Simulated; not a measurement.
# SnC2: from a guess to a relaxed structure, part 2 of 2

Aim: relax a trial structure of SnC2 and see where it ends.

DFT PBE, scalar-relativistic, plane waves, PAW. The steps go on from the part before.

**4. Relaxation on the finer mesh**

The end of the coarse run is made exact in the group found at a tolerance of 0.06 Å and reduced to its primitive cell.

input.yaml reads:

```yaml
crystal:
  lattice:
    - [4.4248173868, 0.0, 0.0]
    - [0.0, 4.4248173868, 0.0]
    - [0.0, 0.0, 2.7649988737]
  atoms:
    - { symbol: Sn, position: [0.0, 0.0, 0.0] }
    - { symbol: C, position: [0.0, 0.5, 0.0] }
    - { symbol: C, position: [0.5, 0.0, 0.0] }
basis:
  ecutwfc: 420
kpoints:
  mp_grid: { grid: [10, 10, 16] }
hamiltonian:
  xc: pbe
scf:
  occupations: { method: gaussian, width: 0.1 }
output:
  forces: true
  stress: true
  eigenvalues: true
relax:
  adjacent_minimum: "off"
  f_tol: 0.01
  max_steps: 80
  cell: { stress_tol: 0.05 }
```

On the command line:

```bash
$ dft run input.yaml --threads 1 --pin off --max-ram 2560MiB --backend cpu --events-out ev --progress --plain --runs-dir out
```

What it wrote:

```text
Warning: RAYON_NUM_THREADS=1 ignored (pool sized by the plan → 1); use --threads N
Engine: dft, aarch64-unknown-linux-gnu
Pseudopotentials: kind: paw
Pseudopotential: Sn, paw, valence charge 14, recommended cutoff 420 eV (normal), Sn.paw
Pseudopotential: C, paw, valence charge 4, recommended cutoff 420 eV (normal), C.paw
Functional definition: PBE
  parameter kappa = 0.804
  parameter beta = 0.06672455060314922
  exchange = pbe_x(kappa = kappa, mu = beta*pi^2/3)
  correlation = pbe_c(beta = beta)
Crystal: 3 atoms, lattice volume = 54.136 Å³
Basis set: ecut = 420 eV, 1073 PW (Γ), exchange–correlation on 60×60×40 points (8 copies of the dense FFT grid, shifted against one another)
Bands: 15, of which v1, the nominal top of the filled ones, is band 11 counted from 1 (10 counted from 0)
Symmetry: 16 space group operations
Space group: P4/mmm (ITA 123), of the structure as read, at distance tolerance 3.8e-5 Å
k-points: 189 of 1600
Non-local potential: Sn, projectors of the file, l = 0: 2, l = 1: 2, l = 2: 2, l = 3: 2
Non-local potential: C, projectors of the file, l = 0: 2, l = 1: 2, l = 2: 1
PAW form: soft (Blöchl's): semilocal exchange-correlation on the pseudo side does not see the compensation charge
PAW one-centre angular grid: Sn, 590 points (default); XC on 64 Gauss nodes
PAW one-centre angular grid: C, 110 points (default); XC on 64 Gauss nodes
Initial density: superposition of atomic densities (neutral atoms: chi_scale 0, normalization atom), corrected by the library's trained network
Initial wavefunctions: pseudopotential atomic-orbital guess
Functional: x = pbe(κ = 0.804, μ = 0.2195149727645171), c = pbe(β = 0.06672455060314922)
SCF iter   1: F=—  HF=-6516.066590 eV  |F-HF|=—  |Δ(HF+E_count)|=         —  Δρ=5.83e-3  dr2=1.11e-2  ethr=1.77e-3  ⟨swp⟩=5.6  Hψ=16134  notcnv=0
preconditioner: auto → LDOS  [metal: Δε(μ)=0.005 eV  Ē_g=15.080 eV  σ=0.100 eV  W_gap=0.03  n_scr=10 (ndim 8)  ℏωp=23.7 eV  f_vac=0.067  D(μ)=3.13/eV (n_scr^D=38)  β→1.0]
SCF iter   2: F=—  HF=-6516.067378 eV  |F-HF|=—  |Δ(HF+E_count)|=   7.88e-4  Δρ=1.80e-3  dr2=9.28e-4  ethr=5.03e-5  ⟨swp⟩=2.4  Hψ=6544  notcnv=0
SCF iter   3: F=—  HF=-6516.067583 eV  |F-HF|=—  |Δ(HF+E_count)|=   2.05e-4  Δρ=4.50e-4  dr2=8.24e-5  ethr=4.22e-6  ⟨swp⟩=2.0  Hψ=4852  notcnv=0
SCF iter   4: F=—  HF=-6516.067694 eV  |F-HF|=—  |Δ(HF+E_count)|=   1.11e-4  Δρ=1.48e-4  dr2=1.39e-5  ethr=3.74e-7  ⟨swp⟩=2.0  Hψ=4880  notcnv=0
SCF iter   5: F=—  HF=-6516.067701 eV  |F-HF|=—  |Δ(HF+E_count)|=   6.67e-6  Δρ=2.58e-5  dr2=5.68e-7  ethr=6.34e-8  ⟨swp⟩=2.0  Hψ=4849  notcnv=0
SCF iter   6: F=-6516.067701 eV  HF=-6516.067701 eV  |F-HF|=2.45e-9  |Δ(HF+E_count)|=   3.73e-7  Δρ=7.56e-6  dr2=4.07e-8  ethr=4.55e-10  ⟨swp⟩=6.6  Hψ=13440  notcnv=0
SCF 1 converged in 6 iterations: F = -6516.067701 eV  dr2 = 4.07e-8
relax step   1: F+E_penalty+E_count = -6516.06770135 eV  Δ(F+E_penalty+E_count) = +0.000e0 eV  max|allowed force component| = 3.862e-30 eV/Å  Δτ_max = 0.0000 Å  P = +0.229 GPa  Ω = 54.136 Å³  (6 SCF iters, dr2 threshold 1.00e-7 eV, accepted)
Crystal: 3 atoms, lattice volume = 55.626 Å³
Initial density: handed on by an earlier stage of this run
Initial wavefunctions: those handed on with the density
iter 1 solved again at ethr=3.90e-5 eV; its pass at ethr=3.10e-3 eV (dr2=8.59e-3 eV) is discarded
SCF iter   1: F=—  HF=-6516.097119 eV  |F-HF|=—  |Δ(HF+E_count)|=         —  Δρ=3.24e-3  dr2=8.65e-3  ethr=3.90e-5  ⟨swp⟩=1.9  Hψ=21615  notcnv=0
preconditioner: auto → LDOS  [metal: Δε(μ)=0.009 eV  Ē_g=14.932 eV  σ=0.100 eV  W_gap=0.05  n_scr=10 (ndim 8)  ℏωp=23.4 eV  f_vac=0.061  D(μ)=2.68/eV (n_scr^D=22)  β→1.0]
SCF iter   2: F=—  HF=-6516.095018 eV  |F-HF|=—  |Δ(HF+E_count)|=   2.10e-3  Δρ=7.45e-4  dr2=1.59e-4  ethr=3.90e-5  ⟨swp⟩=2.1  Hψ=3491  notcnv=0
SCF iter   3: F=—  HF=-6516.095197 eV  |F-HF|=—  |Δ(HF+E_count)|=   1.80e-4  Δρ=1.72e-4  dr2=1.87e-5  ethr=7.24e-7  ⟨swp⟩=2.5  Hψ=5032  notcnv=0
SCF iter   4: F=—  HF=-6516.095196 eV  |F-HF|=—  |Δ(HF+E_count)|=   1.04e-6  Δρ=5.60e-5  dr2=1.49e-6  ethr=8.50e-8  ⟨swp⟩=2.2  Hψ=4709  notcnv=0
SCF iter   5: F=-6516.095196 eV  HF=-6516.095196 eV  |F-HF|=4.25e-8  |Δ(HF+E_count)|=   3.96e-7  Δρ=1.07e-5  dr2=8.34e-8  ethr=1.36e-9  ⟨swp⟩=7.1  Hψ=14466  notcnv=0
SCF 2 converged in 5 iterations: F = -6516.095196 eV  dr2 = 8.34e-8
relax step   2: F+E_penalty+E_count = -6516.09519567 eV  Δ(F+E_penalty+E_count) = -2.749e-2 eV  max|allowed force component| = 1.939e-29 eV/Å  Δτ_max = 0.0000 Å  P = -1.074 GPa  Ω = 55.626 Å³  energy of the carried Pulay correction = -2.151e-3 eV  (5 SCF iters, dr2 threshold 3.00e-7 eV, accepted)
Crystal: 3 atoms, lattice volume = 53.321 Å³
Basis set: ecut = 420 eV, 1031 PW (Γ), exchange–correlation on 60×60×40 points (8 copies of the dense FFT grid, shifted against one another)
iter 1 solved again at ethr=6.43e-4 eV; its pass at ethr=3.10e-3 eV (dr2=1.41e-1 eV) is discarded
SCF iter   1: F=—  HF=-6516.050373 eV  |F-HF|=—  |Δ(HF+E_count)|=         —  Δρ=1.32e-2  dr2=1.43e-1  ethr=6.43e-4  ⟨swp⟩=1.0  Hψ=21888  notcnv=0
preconditioner: auto → LDOS  [metal: Δε(μ)=0.008 eV  Ē_g=15.165 eV  σ=0.100 eV  W_gap=0.05  n_scr=10 (ndim 8)  ℏωp=23.9 eV  f_vac=0.044  D(μ)=2.14/eV (n_scr^D=18)  β→1.0]
SCF iter   2: F=—  HF=-6516.010037 eV  |F-HF|=—  |Δ(HF+E_count)|=   4.03e-2  Δρ=3.78e-3  dr2=4.38e-3  ethr=6.43e-4  ⟨swp⟩=2.6  Hψ=4513  notcnv=0  defer=1
SCF iter   3: F=—  HF=-6516.011335 eV  |F-HF|=—  |Δ(HF+E_count)|=   1.30e-3  Δρ=9.38e-4  dr2=5.75e-4  ethr=1.99e-5  ⟨swp⟩=2.1  Hψ=4313  notcnv=0  defer=2
SCF iter   4: F=—  HF=-6516.011257 eV  |F-HF|=—  |Δ(HF+E_count)|=   7.82e-5  Δρ=2.26e-4  dr2=2.16e-5  ethr=2.61e-6  ⟨swp⟩=2.7  Hψ=4573  notcnv=0  defer=2
SCF iter   5: F=—  HF=-6516.011256 eV  |F-HF|=—  |Δ(HF+E_count)|=   9.86e-7  Δρ=7.51e-5  dr2=2.99e-6  ethr=9.82e-8  ⟨swp⟩=2.0  Hψ=4895  notcnv=0  defer=2
SCF iter   6: F=-6516.011255 eV  HF=-6516.011255 eV  |F-HF|=5.78e-9  |Δ(HF+E_count)|=   1.13e-6  Δρ=1.02e-5  dr2=7.42e-8  ethr=1.36e-9  ⟨swp⟩=5.2  Hψ=15946  notcnv=0
SCF 3 converged in 6 iterations: F = -6516.011255 eV  dr2 = 7.42e-8
relax step   3: F+E_penalty+E_count = -6516.01125489 eV  Δ(F+E_penalty+E_count) = +8.394e-2 eV  max|allowed force component| = 2.646e-30 eV/Å  Δτ_max = 0.0000 Å  P = +5.613 GPa  Ω = 53.321 Å³  energy of the carried Pulay correction = +1.155e-3 eV  (6 SCF iters, dr2 threshold 3.00e-7 eV, rejected (line search))
Crystal: 3 atoms, lattice volume = 55.519 Å³
Basis set: ecut = 420 eV, 1089 PW (Γ), exchange–correlation on 60×60×40 points (8 copies of the dense FFT grid, shifted against one another)
iter 1 solved again at ethr=4.52e-4 eV; its pass at ethr=3.10e-3 eV (dr2=9.94e-2 eV) is discarded
SCF iter   1: F=—  HF=-6516.133735 eV  |F-HF|=—  |Δ(HF+E_count)|=         —  Δρ=1.07e-2  dr2=1.01e-1  ethr=4.52e-4  ⟨swp⟩=1.0  Hψ=21197  notcnv=0
preconditioner: auto → LDOS  [metal: Δε(μ)=0.003 eV  Ē_g=15.105 eV  σ=0.100 eV  W_gap=0.02  n_scr=10 (ndim 8)  ℏωp=23.4 eV  f_vac=0.062  D(μ)=2.21/eV (n_scr^D=18)  β→1.0]
SCF iter   2: F=—  HF=-6516.104986 eV  |F-HF|=—  |Δ(HF+E_count)|=   2.87e-2  Δρ=3.21e-3  dr2=3.59e-3  ethr=4.52e-4  ⟨swp⟩=2.4  Hψ=4507  notcnv=0
SCF iter   3: F=—  HF=-6516.105737 eV  |F-HF|=—  |Δ(HF+E_count)|=   7.52e-4  Δρ=8.62e-4  dr2=5.57e-4  ethr=1.63e-5  ⟨swp⟩=2.1  Hψ=4127  notcnv=0
SCF iter   4: F=—  HF=-6516.105696 eV  |F-HF|=—  |Δ(HF+E_count)|=   4.11e-5  Δρ=2.71e-4  dr2=4.72e-5  ethr=2.53e-6  ⟨swp⟩=2.1  Hψ=3457  notcnv=0
SCF iter   5: F=—  HF=-6516.105766 eV  |F-HF|=—  |Δ(HF+E_count)|=   6.98e-5  Δρ=4.17e-5  dr2=1.05e-6  ethr=2.15e-7  ⟨swp⟩=2.0  Hψ=3746  notcnv=0
SCF iter   6: F=—  HF=-6516.105766 eV  |F-HF|=—  |Δ(HF+E_count)|=   4.07e-7  Δρ=9.18e-6  dr2=5.00e-8  ethr=4.75e-9  ⟨swp⟩=2.0  Hψ=4931  notcnv=0
SCF iter   7: F=—  HF=-6516.105766 eV  |F-HF|=—  |Δ(HF+E_count)|=   2.00e-8  Δρ=1.39e-6  dr2=8.68e-10  ethr=2.27e-10  ⟨swp⟩=2.0  Hψ=4754  notcnv=0
SCF iter   8: F=-6516.105766 eV  HF=-6516.105766 eV  |F-HF|=1.73e-11  |Δ(HF+E_count)|=  8.40e-10  Δρ=2.00e-7  dr2=1.39e-11  ethr=1.00e-12  ⟨swp⟩=5.7  Hψ=15340  notcnv=0
SCF 4 converged in 8 iterations: F = -6516.105766 eV  dr2 = 1.39e-11
relax step   4: F+E_penalty+E_count = -6516.10576626 eV  Δ(F+E_penalty+E_count) = -1.057e-2 eV  max|allowed force component| = 5.177e-31 eV/Å  Δτ_max = 0.0000 Å  P = -0.307 GPa  Ω = 55.519 Å³  energy of the carried Pulay correction = -2.007e-3 eV  (8 SCF iters, accepted)
Crystal: 3 atoms, lattice volume = 55.401 Å³
iter 1 solved again at ethr=1.34e-6 eV; its pass at ethr=3.10e-3 eV (dr2=2.95e-4 eV) is discarded
SCF iter   1: F=—  HF=-6516.106384 eV  |F-HF|=—  |Δ(HF+E_count)|=         —  Δρ=6.45e-4  dr2=3.80e-4  ethr=1.34e-6  ⟨swp⟩=2.0  Hψ=19926  notcnv=0
preconditioner: auto → LDOS  [metal: Δε(μ)=0.001 eV  Ē_g=14.997 eV  σ=0.100 eV  W_gap=0.00  n_scr=10 (ndim 8)  ℏωp=23.4 eV  f_vac=0.058  D(μ)=2.18/eV (n_scr^D=18)  β→1.0]
SCF iter   2: F=—  HF=-6516.106279 eV  |F-HF|=—  |Δ(HF+E_count)|=   1.05e-4  Δρ=1.94e-4  dr2=1.48e-5  ethr=1.34e-6  ⟨swp⟩=2.0  Hψ=3754  notcnv=0
SCF iter   3: F=—  HF=-6516.106350 eV  |F-HF|=—  |Δ(HF+E_count)|=   7.14e-5  Δρ=5.03e-5  dr2=1.85e-6  ethr=6.74e-8  ⟨swp⟩=2.0  Hψ=3955  notcnv=0
SCF iter   4: F=-6516.106350 eV  HF=-6516.106350 eV  |F-HF|=4.30e-8  |Δ(HF+E_count)|=   1.50e-7  Δρ=1.43e-5  dr2=1.21e-7  ethr=1.36e-9  ⟨swp⟩=7.1  Hψ=13706  notcnv=0
SCF 5 converged in 4 iterations: F = -6516.106350 eV  dr2 = 1.21e-7
relax step   5: F+E_penalty+E_count = -6516.10634998 eV  Δ(F+E_penalty+E_count) = -5.837e-4 eV  max|allowed force component| = 5.999e-31 eV/Å  Δτ_max = 0.0000 Å  P = -0.026 GPa  Ω = 55.401 Å³  energy of the carried Pulay correction = -1.841e-3 eV  (4 SCF iters, dr2 threshold 3.00e-7 eV, accepted)
Initial wavefunctions: pseudopotential atomic-orbital guess (no wavefunctions were taken with the density)
iter 1 solved again at ethr=2.96e-7 eV; its pass at ethr=3.10e-3 eV (dr2=6.51e-5 eV) is discarded
SCF iter   1: F=—  HF=-6516.110142 eV  |F-HF|=—  |Δ(HF+E_count)|=         —  Δρ=2.21e-4  dr2=4.13e-6  ethr=2.96e-7  ⟨swp⟩=3.0  Hψ=23658  notcnv=0
preconditioner: auto → LDOS  [metal: Δε(μ)=0.004 eV  Ē_g=15.003 eV  σ=0.100 eV  W_gap=0.02  n_scr=10 (ndim 8)  ℏωp=23.4 eV  f_vac=0.058  D(μ)=2.18/eV (n_scr^D=18)  β→1.0]
SCF iter   2: F=—  HF=-6516.110245 eV  |F-HF|=—  |Δ(HF+E_count)|=   1.02e-4  Δρ=1.85e-5  dr2=6.65e-8  ethr=1.88e-8  ⟨swp⟩=2.0  Hψ=3992  notcnv=0
SCF iter   3: F=—  HF=-6516.110245 eV  |F-HF|=—  |Δ(HF+E_count)|=   2.63e-7  Δρ=4.24e-6  dr2=9.16e-9  ethr=3.02e-10  ⟨swp⟩=2.0  Hψ=4919  notcnv=0
SCF iter   4: F=—  HF=-6516.110245 eV  |F-HF|=—  |Δ(HF+E_count)|=   2.56e-9  Δρ=1.66e-6  dr2=1.08e-9  ethr=4.17e-11  ⟨swp⟩=2.0  Hψ=4673  notcnv=0
SCF iter   5: F=—  HF=-6516.110245 eV  |F-HF|=—  |Δ(HF+E_count)|=  2.16e-10  Δρ=6.23e-7  dr2=1.18e-10  ethr=4.92e-12  ⟨swp⟩=2.8  Hψ=5044  notcnv=0
SCF iter   6: F=-6516.110245 eV  HF=-6516.110245 eV  |F-HF|=3.64e-12  |Δ(HF+E_count)|=  7.64e-11  Δρ=1.37e-7  dr2=9.19e-12  ethr=1.00e-12  ⟨swp⟩=7.1  Hψ=13562  notcnv=0
SCF 6 converged in 6 iterations: F = -6516.110245 eV  dr2 = 9.19e-12
relax step   6: F+E_penalty+E_count = -6516.11024491 eV  Δ(F+E_penalty+E_count) = -3.895e-3 eV  max|allowed force component| = 5.177e-31 eV/Å  Δτ_max = 0.0000 Å  P = +0.048 GPa  Ω = 55.401 Å³  stress off target by 1.97e-1 GPa  SCF on the basis re-selected at this cell (its energy is not comparable with the rows above)  (6 SCF iters)
basis re-selected at this cell: Δ(F+E_penalty+E_count) = -3.895e-3 eV, ΔP = +0.075 GPa vs the last step (what re-selecting the basis moved, of the pressure what is left beyond the Pulay correction that the steps carried, after the strain that the cell walked since its last selection, with what the two solves' SCF thresholds leave and, on support functions, any second-order correction that the steps lacked; it is no measure of the basis error at this ecutwfc). This SCF's stress stands 1.97e-1 GPa from its target on what of the cell is left free (relax.cell.stress_tol is 5.00e-2 GPa) and its largest allowed force component is 5.18e-31 eV/Å (relax.f_tol is 1.00e-2 eV/Å): not within both, so this SCF does not close the relaxation
Crystal: 3 atoms, lattice volume = 55.477 Å³
Basis set: ecut = 420 eV, 1081 PW (Γ), exchange–correlation on 60×60×40 points (8 copies of the dense FFT grid, shifted against one another)
iter 1 solved again at ethr=1.39e-7 eV; its pass at ethr=3.10e-3 eV (dr2=3.06e-5 eV) is discarded
SCF iter   1: F=—  HF=-6516.110154 eV  |F-HF|=—  |Δ(HF+E_count)|=         —  Δρ=1.67e-4  dr2=3.08e-5  ethr=1.39e-7  ⟨swp⟩=2.8  Hψ=20387  notcnv=0
preconditioner: auto → LDOS  [metal: Δε(μ)=0.010 eV  Ē_g=15.001 eV  σ=0.100 eV  W_gap=0.06  n_scr=10 (ndim 8)  ℏωp=23.4 eV  f_vac=0.057  D(μ)=2.15/eV (n_scr^D=18)  β→1.0]
SCF iter   2: F=—  HF=-6516.110217 eV  |F-HF|=—  |Δ(HF+E_count)|=   6.37e-5  Δρ=4.54e-5  dr2=1.18e-6  ethr=1.39e-7  ⟨swp⟩=2.3  Hψ=4009  notcnv=0
SCF iter   3: F=-6516.110217 eV  HF=-6516.110217 eV  |F-HF|=4.55e-8  |Δ(HF+E_count)|=   3.70e-8  Δρ=1.04e-5  dr2=6.81e-8  ethr=4.40e-10  ⟨swp⟩=7.3  Hψ=14766  notcnv=0
SCF 7 converged in 3 iterations: F = -6516.110217 eV  dr2 = 6.81e-8
relax step   7: F+E_penalty+E_count = -6516.11021735 eV  Δ(F+E_penalty+E_count) = +2.755e-5 eV  max|allowed force component| = 6.656e-31 eV/Å  Δτ_max = 0.0000 Å  P = +0.015 GPa  Ω = 55.477 Å³  energy of the carried Pulay correction = -1.062e-4 eV  (3 SCF iters, dr2 threshold 9.67e-8 eV, accepted)
iter 1 solved again at ethr=2.91e-7 eV; its pass at ethr=3.10e-3 eV (dr2=6.40e-5 eV) is discarded
SCF iter   1: F=—  HF=-6516.110247 eV  |F-HF|=—  |Δ(HF+E_count)|=         —  Δρ=1.29e-5  dr2=7.35e-8  ethr=2.91e-7  ⟨swp⟩=3.0  Hψ=23757  notcnv=0
preconditioner: auto → LDOS  [metal: Δε(μ)=0.010 eV  Ē_g=15.003 eV  σ=0.100 eV  W_gap=0.06  n_scr=10 (ndim 8)  ℏωp=23.4 eV  f_vac=0.057  D(μ)=2.15/eV (n_scr^D=18)  β→1.0]
SCF iter   2: F=—  HF=-6516.110319 eV  |F-HF|=—  |Δ(HF+E_count)|=   7.13e-5  Δρ=5.10e-6  dr2=8.62e-9  ethr=3.34e-10  ⟨swp⟩=2.8  Hψ=5458  notcnv=0
SCF iter   3: F=—  HF=-6516.110319 eV  |F-HF|=—  |Δ(HF+E_count)|=   4.06e-9  Δρ=1.75e-6  dr2=1.54e-9  ethr=3.92e-11  ⟨swp⟩=2.0  Hψ=4756  notcnv=0
SCF iter   4: F=—  HF=-6516.110319 eV  |F-HF|=—  |Δ(HF+E_count)|=  5.46e-11  Δρ=3.80e-7  dr2=6.73e-11  ethr=7.02e-12  ⟨swp⟩=2.1  Hψ=4767  notcnv=0
SCF iter   5: F=-6516.110319 eV  HF=-6516.110319 eV  |F-HF|=0.00e0  |Δ(HF+E_count)|=  1.64e-11  Δρ=8.80e-8  dr2=2.15e-12  ethr=1.00e-12  ⟨swp⟩=7.4  Hψ=14141  notcnv=0
SCF 8 converged in 5 iterations: F = -6516.110319 eV  dr2 = 2.15e-12
relax step   8: F+E_penalty+E_count = -6516.11031873 eV  Δ(F+E_penalty+E_count) = -1.014e-4 eV  max|allowed force component| = 6.779e-31 eV/Å  Δτ_max = 0.0000 Å  P = +0.016 GPa  Ω = 55.477 Å³  stress off target by 1.85e-2 GPa  SCF on the basis re-selected at this cell (its energy is not comparable with the rows above)  (5 SCF iters)
basis re-selected at this cell: Δ(F+E_penalty+E_count) = -1.014e-4 eV, ΔP = +0.000 GPa vs the last step (what re-selecting the basis moved, of the pressure what is left beyond the Pulay correction that the steps carried, after the strain that the cell walked since its last selection, with what the two solves' SCF thresholds leave and, on support functions, any second-order correction that the steps lacked; it is no measure of the basis error at this ecutwfc). This SCF's stress stands 1.85e-2 GPa from its target on what of the cell is left free (relax.cell.stress_tol is 5.00e-2 GPa) and its largest allowed force component is 6.78e-31 eV/Å (relax.f_tol is 1.00e-2 eV/Å): within both
SCF converged after 5 iterations
Free energy (F): -6516.110319 eV
Harris-Foulkes:  -6516.110319 eV  (|F-HF|=0.00e0)
Internal energy: -6516.099562 eV  (E = F + TS)
E sigma→0 (E₀):  -6516.104940 eV
Entropy (-TS):   -0.010757 eV (-3.586 meV/atom)
Fermi energy:    5.886107 eV
--- Per-component energies (eV) ---
  E_band       = -146.673000
  E_kinetic    = 343.480180
  E_local      = -1466.394729  (includes V_loc(G=0)·N_el)
  E_nonlocal   = 25.800753
  E_hartree    = 763.852039
  E_xc         = -470.355081
  E_vxc        = -204.448892  (∫ρ·V_xc dr)
  E_paw        = -4337.073092  (= ΣΔE_a)
  E_vpaw       = -372.814365  (= ΣTr[D̂ρ^β])
  E_aug_tail   = 0.000005  (compensation charges beyond the density's cutoff)
  E_ewald      = -1375.409637
  E_smearing   = -0.010757  (= −TS)
  E_closure    = 0.000000  (closes the sum)
  Σ components = -6516.110319   (vs F -6516.110319, Δ=0.00e0)
--- Forces (eV/Å), atoms counted from 1 ---
  atom   1  Sn     0.00000000     0.00000000     0.00000000
  atom   2  C      0.00000000     0.00000000     0.00000000
  atom   3  C     -0.00000000     0.00000000     0.00000000
  max |Σ_I F_I| component: 8.01e-31 eV/Å
--- Stress (GPa, compression-positive) ---
        0.018528       0.000000       0.000000
        0.000000       0.018528       0.000000
        0.000000       0.000000       0.010084
  P = ⅓ Tr σ = 0.0157 GPa (0.157 kbar)
--- Band table (eV; the first three rows and the last of 189) ---
  k-point 0: bands = ["-15.8506", "-15.5307", "-15.3298", "-15.3298", "-15.2656", "-6.9477", "-2.3217", "1.2074", "1.2074", "3.7567", "6.3210", "6.3210", "6.9999", "8.1989", "12.9423"]
  k-point 1: bands = ["-15.8326", "-15.5294", "-15.3368", "-15.3368", "-15.2649", "-6.8957", "-2.2901", "1.2474", "1.2474", "3.7795", "6.3427", "6.3427", "6.7609", "8.0512", "13.0492"]
  k-point 2: bands = ["-15.7810", "-15.5257", "-15.3565", "-15.3565", "-15.2627", "-6.7415", "-2.1976", "1.3632", "1.3632", "3.8187", "6.1731", "6.4050", "6.4050", "7.6429", "13.3057"]
  k-point 188: bands = ["-15.5193", "-15.5193", "-15.4521", "-15.3475", "-15.2611", "-3.2233", "-3.2233", "-1.2192", "3.4268", "3.9794", "3.9794", "4.6731", "6.9736", "8.0867", "12.7781"]
--- Relaxed structure (6 steps of the walk, 5 accepted, 2 SCFs on fresh bases) ---
  F+E_penalty+E_count = -6516.11031873 eV   max|allowed force component| = 6.779e-31 eV/Å   (the final SCF, on the basis selected at the relaxed cell)
  cell:  # Å, volume = 55.4773 Å³
    - [4.355507508617154, 9.151676445186639e-34, 0.0]
    - [9.151676445186639e-34, 4.355507508617154, 0.0]
    - [0.0, 0.0, 2.924409357928623]
  atoms:
    - { symbol: Sn, position: [3.457114380434006e-35, -5.894096648608799e-36, 0.0] }
    - { symbol: C, position: [-3.6498060016385243e-35, 0.5, 0.0] }
    - { symbol: C, position: [0.5, -3.85383242409035e-36, 0.0] }
```

Wall time 78 s (1 thread of Arm Neoverse V1, shared host); peak memory 0.44 GiB.

Step by step:

| step | E - E(step 1) (eV/cell) | largest force component (eV/Å) | pressure (GPa) | volume (Å³) |
| --- | --- | --- | --- | --- |
| 1 | 0.0000 | 0.0000 | 0.23 | 54.14 |
| 2 | -0.0275 | 0.0000 | -1.07 | 55.63 |
| 3 | 0.0564 | 0.0000 | 5.61 | 53.32 |
| 4 | -0.0381 | 0.0000 | -0.31 | 55.52 |
| 5 | -0.0386 | 0.0000 | -0.03 | 55.40 |
| 6 | -0.0425 | 0.0000 | 0.05 | 55.40 |
| 7 | -0.0425 | 0.0000 | 0.02 | 55.48 |
| 8 | -0.0426 | 0.0000 | 0.02 | 55.48 |

Step 1 is the start. Steps 6, 8 each repeat the geometry before them on a plane-wave basis chosen anew, so the energy can jump there without any move. Step 3 was tried and not accepted.

|  | before | after | change |
| --- | --- | --- | --- |
| a (Å) | 4.425 | 4.356 | -1.6 % |
| b (Å) | 4.425 | 4.356 | -1.6 % |
| c (Å) | 2.765 | 2.924 | +5.8 % |
| volume (Å³/atom) | 18.05 | 18.49 | +2.5 % |
| shortest distance (Å) | 2.212 | 2.178 | -1.6 % |
| space group (0.01 Å) | P4/mmm | P4/mmm | same |

The run keeps the 16 symmetry operations of the start, so it could not have lowered the symmetry.

**5. What came out**

This closing draws on all 2 parts. Changes of volume or cell count from the first structure of part 1.

```
                              quantity                                                                      value
symmetry at the end (tolerance 0.05 Å)                                               space group P4/mmm (No. 123)
                     conventional cell  a = 4.356 Å, b = 4.356 Å, c = 2.924 Å, α = 90.00°, β = 90.00°, γ = 90.00°
                                volume                                                              18.49 Å³/atom
     energy over the elements, grey Sn                                                              +3.33 eV/atom
                       gap on the mesh                                                               none (metal)
```

**Reading.** The symmetry goes from space group Pmmm (No. 47) to space group P4/mmm (No. 123), and the volume per atom shrinks by 15.5 % from the first guess. With a positive formation energy it can't be a ground state. No finished test with a distortion of lower symmetry is shown, so the end may be a saddle point.
